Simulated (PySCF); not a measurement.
**CH3AlBr2: core binding energies at several levels of theory**

Aim: compute the core binding energies of CH3AlBr2 (`[CH3][Al]([Br])[Br]`) at several levels, and see how far they spread and what each costs.

Programs: PySCF 2.14.0, with density-fitted response routines of our own. Each step states its level of theory. These are calculated values for one molecule in the gas phase, unless marked as measured. Atoms are numbered from 0 throughout.

**1. Starting geometry**

7 atoms, charge 0, multiplicity 1; geometry from: GFN2-xTB. The atoms were then displaced at random by about 0.01 Å, so the start is not that level's minimum.

Bonds of the start (Å): C0–Al1 1.95, Al1–Br2 2.26, Al1–Br3 2.28, C0–H4 1.12, C0–H5 1.08, C0–H6 1.09.

**2. Relaxing the molecule at PBE0-D3(BJ)/def2-SVP**

Job settings and geometry (Å):

```
{"job": {"xc": "PBE0", "basis": "def2-SVP", "d3": "d3bj", "grid": 1, "shake": 0.01, "kind": "geom"}, "charge": 0, "multiplicity": 1}
C     -0.986580    -0.046910     0.047110
Al     0.958870     0.025190    -0.050210
Br     2.083660     1.978780    -0.137500
Br     2.223940    -1.867370    -0.081050
H     -1.444000     0.975890     0.075870
H     -1.365930    -0.565300     0.919310
H     -1.436000    -0.529400    -0.823450
```

Command:

```
$ OMP_NUM_THREADS=1 python probes_run.py task.json out
```

One launch serves the whole session: the jobs run in the order shown.

Output:

```text
step   0  E = -5429.31925747  max force = 0.023447
step   1  E = -5429.31911031  max force = 0.016103
step   2  E = -5429.32038565  max force = 0.003415
step   3  E = -5429.32061180  max force = 0.002902
step   4  E = -5429.32065475  max force = 0.001250
step   5  E = -5429.32066229  max force = 0.000355
optimisation converged
```

It took 70 s on 1 thread of Intel Xeon Platinum 8175M at 2.50GHz, shared host; peak memory 0.45 GiB.

Along the way: (the energy doesn't fall at every step)

| step | energy from step 0 (eV) | largest force component (eV/Å) |
| --- | --- | --- |
| 0 | 0.0000 | 1.2057 |
| 1 | 0.0040 | 0.8280 |
| 2 | -0.0307 | 0.1756 |
| 3 | -0.0369 | 0.1492 |
| 4 | -0.0380 | 0.0643 |
| 5 | -0.0382 | 0.0183 |

Close pairs (by a distance rule), those that changed most:

| bond | before (Å) | after (Å) | change (Å) |
| --- | --- | --- | --- |
| Al1–Br3 | 2.277 | 2.253 | -0.024 |
| C0–H4 | 1.121 | 1.100 | -0.021 |
| C0–H5 | 1.083 | 1.102 | +0.019 |
| C0–Al1 | 1.949 | 1.935 | -0.014 |
| C0–H6 | 1.092 | 1.103 | +0.011 |
| Al1–Br2 | 2.256 | 2.253 | -0.002 |

The final coordinates are the input of the step that follows.

| at the end point | value |
| --- | --- |
| point group (found at 0.08 Å tolerance) | C1 |
| rotational constants (GHz, main isotopes) | 3.115, 0.870, 0.683 |
| dipole moment (D) | 2.02 |

**3. Core holes by ΔSCF: SCAN, X2C**

Job settings and geometry (Å):

```
{"job": {"kind": "xps"}, "charge": 0, "multiplicity": 1}
C     -0.736910     0.626085     0.222453
Al     0.711432    -0.578044    -0.220654
Br     2.818927     0.126722    -0.594559
Br     0.359391    -2.796405    -0.395253
H     -0.391416     1.662306     0.353492
H     -1.238474     0.302076     1.148894
H     -1.497306     0.612974    -0.576032
```

Level: delta-SCF UKS SCAN, pcX-2 on the ionised atom, pcseg-1 elsewhere, spin-free X2C.

Output:

```text
ground state, core basis on atom 0 (C), 132 functions
  cycle   1  E = -5480.07290708  |g| = 5.14e-01
  cycle   2  E = -5480.01179713  |g| = 6.81e-01
  cycle   3  E = -5480.14721568  |g| = 6.06e-02
  cycle   4  E = -5480.14823954  |g| = 1.81e-02
  cycle   5  E = -5480.14831129  |g| = 7.56e-03
  cycle   6  E = -5480.14832123  |g| = 3.72e-03
  cycle   7  E = -5480.14833163  |g| = 2.67e-04
  E(ground) = -5480.47454744 Eh
hole in C 1s of atom 0
  cycle   1  E = -5468.90551607  |g| = 1.50e+00
  cycle   2  E = -5468.31757996  |g| = 1.73e+00
  cycle   3  E = -5469.42438343  |g| = 3.29e-01
  cycle   4  E = -5469.45362767  |g| = 1.89e-01
  cycle   5  E = -5469.47826117  |g| = 4.06e-02
  cycle   6  E = -5469.47923496  |g| = 6.02e-03
  cycle   7  E = -5469.47926194  |g| = 2.64e-03
  cycle   8  E = -5469.47926536  |g| = 9.07e-04
  cycle   9  E = -5469.47926749  |g| = 6.41e-04
  cycle  10  E = -5469.47927170  |g| = 1.93e-04
  E(ion) = -5469.80279459 Eh   <S^2> = 0.7668   hole on atom = 1.000   binding energy = 290.393 eV
ground state, core basis on atom 1 (Al), 143 functions
  cycle   1  E = -5480.22275284  |g| = 2.42e-01
  cycle   2  E = -5480.22273202  |g| = 4.74e-02
  cycle   3  E = -5480.22256231  |g| = 4.31e-02
  cycle   4  E = -5480.22301190  |g| = 9.95e-03
  cycle   5  E = -5480.22304871  |g| = 6.98e-04
  cycle   6  E = -5480.22305123  |g| = 1.96e-04
  E(ground) = -5480.51161455 Eh
hole in Al 1s of atom 1
  cycle   1  E = -5421.57764978  |g| = 3.98e+00
  cycle   2  E = -5420.97674095  |g| = 2.36e+00
  cycle   3  E = -5421.68402345  |g| = 1.06e+00
  cycle   4  E = -5422.48372603  |g| = 4.05e-01
  cycle   5  E = -5422.58798478  |g| = 7.94e-02
  cycle   6  E = -5422.58883683  |g| = 6.18e-02
  cycle   7  E = -5422.59119975  |g| = 9.97e-03
  cycle   8  E = -5422.59125852  |g| = 2.46e-03
  cycle   9  E = -5422.59126200  |g| = 1.39e-03
  cycle  10  E = -5422.59125987  |g| = 5.61e-04
  cycle  11  E = -5422.59126243  |g| = 1.09e-04
  E(ion) = -5422.87985503 Eh   <S^2> = 0.7522   hole on atom = 1.000   binding energy = 1568.240 eV
hole in Al 2p of atom 1
  cycle   1  E = -5476.91718223  |g| = 1.08e+00
  cycle   2  E = -5476.32044914  |g| = 1.35e+00
  cycle   3  E = -5477.04239974  |g| = 4.62e-01
  cycle   4  E = -5477.19914519  |g| = 1.12e-01
  cycle   5  E = -5477.20478803  |g| = 5.48e-02
  cycle   6  E = -5477.20644312  |g| = 1.67e-02
  cycle   7  E = -5477.20662119  |g| = 3.09e-03
  cycle   8  E = -5477.20662932  |g| = 7.87e-04
  cycle   9  E = -5477.20662724  |g| = 5.44e-04
  cycle  10  E = -5477.20662830  |g| = 2.13e-04
  E(ion) = -5477.49882006 Eh   <S^2> = 0.7541   hole on atom = 1.004   binding energy = 81.982 eV
  2p3/2 = 81.591 eV   2p1/2 = 82.110 eV
```

It took 22 s on 1 thread of Intel Xeon Platinum 8175M at 2.50GHz, shared host; peak memory 0.41 GiB.

The holes in one table. −ε is the ground-state orbital energy:

| hole | stands for | environment | ΔSCF (eV; 2p as the shell's mean) | −ε (eV) | ⟨S²⟩ |
| --- | --- | --- | --- | --- | --- |
| C1s on C0 | C0 | methyl carbon bonded to Al | 290.39 | 273.6 | 0.767 |
| Al1s on Al1 | Al1 | aluminium bonded to C, 2 Br | 1568.24 | 1519.7 | 0.752 |
| Al2p on Al1 | Al1 | aluminium bonded to C, 2 Br | 81.76 | 72.2 | 0.754 |

With the spin-orbit splitting: Al1 2p3/2 81.59, 2p1/2 82.11 eV. The table gives each 2p level as the mean over the whole 2p shell (two parts 2p3/2, one part 2p1/2), which differs a little from the single hole in the log.

**4. X-ray photoelectron lines: B3LYP, X2C**

Settings changed since step 3:

```diff
@@ -1,2 +1,2 @@
-{"job": {"kind": "xps"}, "charge": 0, "multiplicity": 1}
+{"job": {"kind": "xps", "xc": "B3LYP"}, "charge": 0, "multiplicity": 1}
 C     -0.736910     0.626085     0.222453
```

With the program's defaults for keys left out, this is: delta-SCF UKS B3LYP, pcX-2 on the ionised atom, pcseg-1 elsewhere, spin-free X2C.

Output:

```text
ground state, core basis on atom 0 (C), 132 functions
  cycle   1  E = -5480.24246389  |g| = 4.80e-01
  cycle   2  E = -5480.20927373  |g| = 5.87e-01
  cycle   3  E = -5480.30939682  |g| = 3.61e-02
  cycle   4  E = -5480.30978200  |g| = 1.15e-02
  cycle   5  E = -5480.30981894  |g| = 2.23e-03
  cycle   6  E = -5480.30981410  |g| = 9.25e-04
  cycle   7  E = -5480.30981597  |g| = 7.19e-05
  E(ground) = -5480.31800270 Eh
hole in C 1s of atom 0
  cycle   1  E = -5469.06913152  |g| = 1.51e+00
  cycle   2  E = -5468.59635555  |g| = 1.69e+00
  cycle   3  E = -5469.60174637  |g| = 2.64e-01
  cycle   4  E = -5469.62516502  |g| = 1.23e-01
  cycle   5  E = -5469.63524448  |g| = 2.21e-02
  cycle   6  E = -5469.63556886  |g| = 3.25e-03
  cycle   7  E = -5469.63557392  |g| = 1.18e-03
  cycle   8  E = -5469.63557448  |g| = 4.43e-04
  E(ion) = -5469.64377085 Eh   <S^2> = 0.7597   hole on atom = 1.000   binding energy = 290.461 eV
ground state, core basis on atom 1 (Al), 143 functions
  cycle   1  E = -5480.35661667  |g| = 1.38e-01
  cycle   2  E = -5480.35666328  |g| = 3.48e-02
  cycle   3  E = -5480.35668892  |g| = 2.42e-02
  cycle   4  E = -5480.35681916  |g| = 4.84e-03
  cycle   5  E = -5480.35682485  |g| = 2.05e-04
  E(ground) = -5480.36421506 Eh
hole in Al 1s of atom 1
  cycle   1  E = -5421.73949217  |g| = 4.02e+00
  cycle   2  E = -5421.35730693  |g| = 2.27e+00
  cycle   3  E = -5422.06781964  |g| = 9.59e-01
  cycle   4  E = -5422.67398023  |g| = 3.76e-01
  cycle   5  E = -5422.76527431  |g| = 5.88e-02
  cycle   6  E = -5422.76596192  |g| = 4.36e-02
  cycle   7  E = -5422.76704630  |g| = 3.53e-03
  cycle   8  E = -5422.76705286  |g| = 6.76e-04
  cycle   9  E = -5422.76705453  |g| = 2.44e-04
  E(ion) = -5422.77443864 Eh   <S^2> = 0.7520   hole on atom = 1.000   binding energy = 1567.098 eV
hole in Al 2p of atom 1
  cycle   1  E = -5477.05951853  |g| = 1.09e+00
  cycle   2  E = -5476.65116216  |g| = 1.23e+00
  cycle   3  E = -5477.23452684  |g| = 3.91e-01
  cycle   4  E = -5477.34146444  |g| = 8.13e-02
  cycle   5  E = -5477.34489358  |g| = 3.40e-02
  cycle   6  E = -5477.34554194  |g| = 6.22e-03
  cycle   7  E = -5477.34556725  |g| = 7.61e-04
  cycle   8  E = -5477.34556572  |g| = 2.30e-04
  E(ion) = -5477.35296335 Eh   <S^2> = 0.7532   hole on atom = 1.003   binding energy = 81.940 eV
  2p3/2 = 81.681 eV   2p1/2 = 82.126 eV
```

It took 39 s on 1 thread of Intel Xeon Platinum 8175M at 2.50GHz, shared host; peak memory 0.54 GiB.

The holes in one table. −ε is the ground-state orbital energy:

| hole | stands for | environment | ΔSCF (eV; 2p as the shell's mean) | −ε (eV) | ⟨S²⟩ |
| --- | --- | --- | --- | --- | --- |
| C1s on C0 | C0 | methyl carbon bonded to Al | 290.46 | 277.0 | 0.760 |
| Al1s on Al1 | Al1 | aluminium bonded to C, 2 Br | 1567.10 | 1528.9 | 0.752 |
| Al2p on Al1 | Al1 | aluminium bonded to C, 2 Br | 81.83 | 74.4 | 0.753 |

With the spin-orbit splitting: Al1 2p3/2 81.68, 2p1/2 82.13 eV. The table gives each 2p level as the mean over the whole 2p shell (two parts 2p3/2, one part 2p1/2), which differs a little from the single hole in the log.

**5. X-ray photoelectron lines: PBE0, X2C**

Settings changed since step 4:

```diff
@@ -1,2 +1,2 @@
-{"job": {"kind": "xps", "xc": "B3LYP"}, "charge": 0, "multiplicity": 1}
+{"job": {"kind": "xps", "xc": "PBE0"}, "charge": 0, "multiplicity": 1}
 C     -0.736910     0.626085     0.222453
```

Method: delta-SCF UKS PBE0, pcX-2 on the ionised atom, pcseg-1 elsewhere, spin-free X2C.

Output:

```text
ground state, core basis on atom 0 (C), 132 functions
  cycle   1  E = -5479.40553294  |g| = 4.24e-01
  cycle   2  E = -5479.39460057  |g| = 4.69e-01
  cycle   3  E = -5479.45864797  |g| = 2.91e-02
  cycle   4  E = -5479.45890276  |g| = 8.52e-03
  cycle   5  E = -5479.45892090  |g| = 8.16e-04
  cycle   6  E = -5479.45892188  |g| = 5.78e-04
  cycle   7  E = -5479.45892112  |g| = 7.28e-05
  E(ground) = -5479.46544868 Eh
hole in C 1s of atom 0
  cycle   1  E = -5468.23701976  |g| = 1.51e+00
  cycle   2  E = -5467.91078942  |g| = 1.56e+00
  cycle   3  E = -5468.77521430  |g| = 2.44e-01
  cycle   4  E = -5468.79740020  |g| = 9.37e-02
  cycle   5  E = -5468.80320632  |g| = 1.87e-02
  cycle   6  E = -5468.80344963  |g| = 2.93e-03
  cycle   7  E = -5468.80345436  |g| = 1.20e-03
  cycle   8  E = -5468.80345587  |g| = 4.36e-04
  E(ion) = -5468.80998990 Eh   <S^2> = 0.7627   hole on atom = 1.000   binding energy = 289.950 eV
ground state, core basis on atom 1 (Al), 143 functions
  cycle   1  E = -5479.50600301  |g| = 1.78e-01
  cycle   2  E = -5479.50603173  |g| = 2.81e-02
  cycle   3  E = -5479.50601584  |g| = 2.51e-02
  cycle   4  E = -5479.50617239  |g| = 2.83e-03
  cycle   5  E = -5479.50617646  |g| = 1.17e-04
  E(ground) = -5479.51202419 Eh
hole in Al 1s of atom 1
  cycle   1  E = -5420.91668185  |g| = 4.02e+00
  cycle   2  E = -5420.79546908  |g| = 2.09e+00
  cycle   3  E = -5421.39192840  |g| = 8.61e-01
  cycle   4  E = -5421.88069394  |g| = 3.10e-01
  cycle   5  E = -5421.94335691  |g| = 4.31e-02
  cycle   6  E = -5421.94380905  |g| = 2.98e-02
  cycle   7  E = -5421.94431324  |g| = 2.43e-03
  cycle   8  E = -5421.94431798  |g| = 5.42e-04
  cycle   9  E = -5421.94431602  |g| = 1.91e-04
  E(ion) = -5421.95015821 Eh   <S^2> = 0.7521   hole on atom = 1.000   binding energy = 1566.338 eV
hole in Al 2p of atom 1
  cycle   1  E = -5476.21877737  |g| = 1.08e+00
  cycle   2  E = -5475.94238157  |g| = 1.11e+00
  cycle   3  E = -5476.41445548  |g| = 3.52e-01
  cycle   4  E = -5476.50128844  |g| = 6.50e-02
  cycle   5  E = -5476.50356049  |g| = 2.52e-02
  cycle   6  E = -5476.50391120  |g| = 4.68e-03
  cycle   7  E = -5476.50392690  |g| = 6.59e-04
  cycle   8  E = -5476.50392824  |g| = 2.52e-04
  E(ion) = -5476.50977545 Eh   <S^2> = 0.7542   hole on atom = 1.003   binding energy = 81.695 eV
  2p3/2 = 81.433 eV   2p1/2 = 81.877 eV
```

It took 40 s on 1 thread of Intel Xeon Platinum 8175M at 2.50GHz, shared host; peak memory 0.54 GiB.

The holes in one table. −ε is the ground-state orbital energy:

| hole | stands for | environment | ΔSCF (eV; 2p as the shell's mean) | −ε (eV) | ⟨S²⟩ |
| --- | --- | --- | --- | --- | --- |
| C1s on C0 | C0 | methyl carbon bonded to Al | 289.95 | 278.4 | 0.763 |
| Al1s on Al1 | Al1 | aluminium bonded to C, 2 Br | 1566.34 | 1532.4 | 0.752 |
| Al2p on Al1 | Al1 | aluminium bonded to C, 2 Br | 81.58 | 75.1 | 0.754 |

With the spin-orbit splitting: Al1 2p3/2 81.43, 2p1/2 81.88 eV. The table gives each 2p level as the mean over the whole 2p shell (two parts 2p3/2, one part 2p1/2), which differs a little from the single hole in the log.

**6. Core-electron binding energies: PBE, X2C**

Settings changed since step 5:

```diff
@@ -1,2 +1,2 @@
-{"job": {"kind": "xps", "xc": "PBE0"}, "charge": 0, "multiplicity": 1}
+{"job": {"kind": "xps", "xc": "PBE"}, "charge": 0, "multiplicity": 1}
 C     -0.736910     0.626085     0.222453
```

Method: delta-SCF UKS PBE, pcX-2 on the ionised atom, pcseg-1 elsewhere, spin-free X2C.

Output:

```text
ground state, core basis on atom 0 (C), 132 functions
  cycle   1  E = -5479.17544854  |g| = 5.57e-01
  cycle   2  E = -5479.04024503  |g| = 8.60e-01
  cycle   3  E = -5479.26335165  |g| = 7.40e-02
  cycle   4  E = -5479.26504250  |g| = 2.38e-02
  cycle   5  E = -5479.26516028  |g| = 9.94e-03
  cycle   6  E = -5479.26519648  |g| = 1.18e-03
  cycle   7  E = -5479.26519545  |g| = 2.59e-04
  E(ground) = -5479.27420854 Eh
hole in C 1s of atom 0
  cycle   1  E = -5468.05547378  |g| = 1.52e+00
  cycle   2  E = -5467.05135164  |g| = 2.01e+00
  cycle   3  E = -5468.53691710  |g| = 3.85e-01
  cycle   4  E = -5468.55551359  |g| = 3.10e-01
  cycle   5  E = -5468.62263614  |g| = 4.96e-02
  cycle   6  E = -5468.62417190  |g| = 8.48e-03
  cycle   7  E = -5468.62422009  |g| = 2.47e-03
  cycle   8  E = -5468.62422382  |g| = 8.50e-04
  cycle   9  E = -5468.62422569  |g| = 3.62e-04
  E(ion) = -5468.63324306 Eh   <S^2> = 0.7605   hole on atom = 1.000   binding energy = 289.555 eV
ground state, core basis on atom 1 (Al), 143 functions
  cycle   1  E = -5479.31227683  |g| = 2.28e-01
  cycle   2  E = -5479.31217692  |g| = 4.49e-02
  cycle   3  E = -5479.31187579  |g| = 4.96e-02
  cycle   4  E = -5479.31249032  |g| = 9.06e-03
  cycle   5  E = -5479.31251265  |g| = 6.03e-04
  cycle   6  E = -5479.31251470  |g| = 3.29e-04
  E(ground) = -5479.32062665 Eh
hole in Al 1s of atom 1
  cycle   1  E = -5420.75580548  |g| = 4.05e+00
  cycle   2  E = -5419.57588706  |g| = 2.68e+00
  cycle   3  E = -5420.56146945  |g| = 1.22e+00
  cycle   4  E = -5421.57468883  |g| = 5.82e-01
  cycle   5  E = -5421.78444983  |g| = 1.36e-01
  cycle   6  E = -5421.78527638  |g| = 1.21e-01
  cycle   7  E = -5421.79406617  |g| = 1.72e-02
  cycle   8  E = -5421.79427313  |g| = 3.38e-03
  cycle   9  E = -5421.79427799  |g| = 1.36e-03
  cycle  10  E = -5421.79427733  |g| = 5.03e-04
  cycle  11  E = -5421.79427853  |g| = 7.94e-05
  E(ion) = -5421.80237832 Eh   <S^2> = 0.7517   hole on atom = 1.000   binding energy = 1565.151 eV
hole in Al 2p of atom 1
  cycle   1  E = -5476.03576588  |g| = 1.09e+00
  cycle   2  E = -5475.08692107  |g| = 1.59e+00
  cycle   3  E = -5476.10821045  |g| = 5.31e-01
  cycle   4  E = -5476.30965579  |g| = 1.59e-01
  cycle   5  E = -5476.32105291  |g| = 8.83e-02
  cycle   6  E = -5476.32554926  |g| = 1.86e-02
  cycle   7  E = -5476.32578204  |g| = 3.76e-03
  cycle   8  E = -5476.32579165  |g| = 9.09e-04
  cycle   9  E = -5476.32579118  |g| = 6.47e-04
  cycle  10  E = -5476.32579368  |g| = 6.95e-05
  E(ion) = -5476.33390067 Eh   <S^2> = 0.7536   hole on atom = 1.003   binding energy = 81.273 eV
  2p3/2 = 80.990 eV   2p1/2 = 81.448 eV
```

It took 19 s on 1 thread of Intel Xeon Platinum 8175M at 2.50GHz, shared host; peak memory 0.43 GiB.

The holes in one table. −ε is the ground-state orbital energy:

| hole | stands for | environment | ΔSCF (eV; 2p as the shell's mean) | −ε (eV) | ⟨S²⟩ |
| --- | --- | --- | --- | --- | --- |
| C1s on C0 | C0 | methyl carbon bonded to Al | 289.56 | 269.2 | 0.761 |
| Al1s on Al1 | Al1 | aluminium bonded to C, 2 Br | 1565.15 | 1510.9 | 0.752 |
| Al2p on Al1 | Al1 | aluminium bonded to C, 2 Br | 81.14 | 70.1 | 0.754 |

With the spin-orbit splitting: Al1 2p3/2 80.99, 2p1/2 81.45 eV. The table gives each 2p level as the mean over the whole 2p shell (two parts 2p3/2, one part 2p1/2), which differs a little from the single hole in the log.

**7. Core holes by ΔSCF: HF, X2C**

Settings changed since step 6:

```diff
@@ -1,2 +1,2 @@
-{"job": {"kind": "xps", "xc": "PBE"}, "charge": 0, "multiplicity": 1}
+{"job": {"kind": "xps", "xc": "HF"}, "charge": 0, "multiplicity": 1}
 C     -0.736910     0.626085     0.222453
```

Level: delta-SCF UKS HF, pcX-2 on the ionised atom, pcseg-1 elsewhere, spin-free X2C.

Output:

```text
ground state, core basis on atom 0 (C), 132 functions
  cycle   1  E = -5475.82573073  |g| = 3.49e-01
  cycle   2  E = -5475.86901273  |g| = 1.43e-01
  cycle   3  E = -5475.87592671  |g| = 3.11e-02
  cycle   4  E = -5475.87648429  |g| = 5.25e-03
  cycle   5  E = -5475.87650068  |g| = 1.65e-03
  cycle   6  E = -5475.87650232  |g| = 5.12e-04
  cycle   7  E = -5475.87650251  |g| = 1.43e-04
  E(ground) = -5475.87650251 Eh
hole in C 1s of atom 0
  cycle   1  E = -5464.64702079  |g| = 1.49e+00
  cycle   2  E = -5465.01201855  |g| = 7.64e-01
  cycle   3  E = -5465.20466659  |g| = 9.50e-02
  cycle   4  E = -5465.20859978  |g| = 1.99e-02
  cycle   5  E = -5465.20917240  |g| = 1.21e-02
  cycle   6  E = -5465.20948217  |g| = 5.43e-03
  cycle   7  E = -5465.20954893  |g| = 1.78e-03
  cycle   8  E = -5465.20955558  |g| = 4.35e-04
  E(ion) = -5465.20955558 Eh   <S^2> = 0.7838   hole on atom = 1.000   binding energy = 290.262 eV
ground state, core basis on atom 1 (Al), 143 functions
  cycle   1  E = -5475.92550959  |g| = 6.42e-02
  cycle   2  E = -5475.92572959  |g| = 7.27e-03
  cycle   3  E = -5475.92574076  |g| = 2.44e-03
  cycle   4  E = -5475.92574265  |g| = 5.38e-04
  cycle   5  E = -5475.92574278  |g| = 1.01e-04
  E(ground) = -5475.92574278 Eh
hole in Al 1s of atom 1
  cycle   1  E = -5417.26370645  |g| = 3.96e+00
  cycle   2  E = -5418.10922506  |g| = 1.02e+00
  cycle   3  E = -5418.24627568  |g| = 1.59e-01
  cycle   4  E = -5418.25911766  |g| = 5.20e-02
  cycle   5  E = -5418.26095885  |g| = 7.13e-03
  cycle   6  E = -5418.26104017  |g| = 2.26e-03
  cycle   7  E = -5418.26105123  |g| = 1.12e-03
  cycle   8  E = -5418.26105413  |g| = 5.24e-04
  cycle   9  E = -5418.26105499  |g| = 2.24e-04
  E(ion) = -5418.26105499 Eh   <S^2> = 0.7544   hole on atom = 1.000   binding energy = 1569.136 eV
hole in Al 2p of atom 1
  cycle   1  E = -5472.66173716  |g| = 1.07e+00
  cycle   2  E = -5472.87801803  |g| = 4.24e-01
  cycle   3  E = -5472.93381713  |g| = 7.21e-02
  cycle   4  E = -5472.93689308  |g| = 1.98e-02
  cycle   5  E = -5472.93726445  |g| = 5.65e-03
  cycle   6  E = -5472.93732932  |g| = 2.19e-03
  cycle   7  E = -5472.93734005  |g| = 1.12e-03
  cycle   8  E = -5472.93734351  |g| = 4.95e-04
  E(ion) = -5472.93734351 Eh   <S^2> = 0.7579   hole on atom = 1.003   binding energy = 81.318 eV
  2p3/2 = 81.225 eV   2p1/2 = 81.630 eV
```

Run time: 28 s. Hardware: 1 thread of Intel Xeon Platinum 8175M at 2.50GHz, shared host; peak memory 0.5 GiB.

The holes in one table. −ε is the ground-state orbital energy:

| hole | stands for | environment | ΔSCF (eV; 2p as the shell's mean) | −ε (eV) | ⟨S²⟩ |
| --- | --- | --- | --- | --- | --- |
| C1s on C0 | C0 | methyl carbon bonded to Al | 290.26 | 305.6 | 0.784 |
| Al1s on Al1 | Al1 | aluminium bonded to C, 2 Br | 1569.14 | 1596.3 | 0.754 |
| Al2p on Al1 | Al1 | aluminium bonded to C, 2 Br | 81.36 | 88.9 | 0.758 |

With the spin-orbit splitting: Al1 2p3/2 81.22, 2p1/2 81.63 eV. The table gives each 2p level as the mean over the whole 2p shell (two parts 2p3/2, one part 2p1/2), which differs a little from the single hole in the log.

(Part 1 of 2 ends here.)
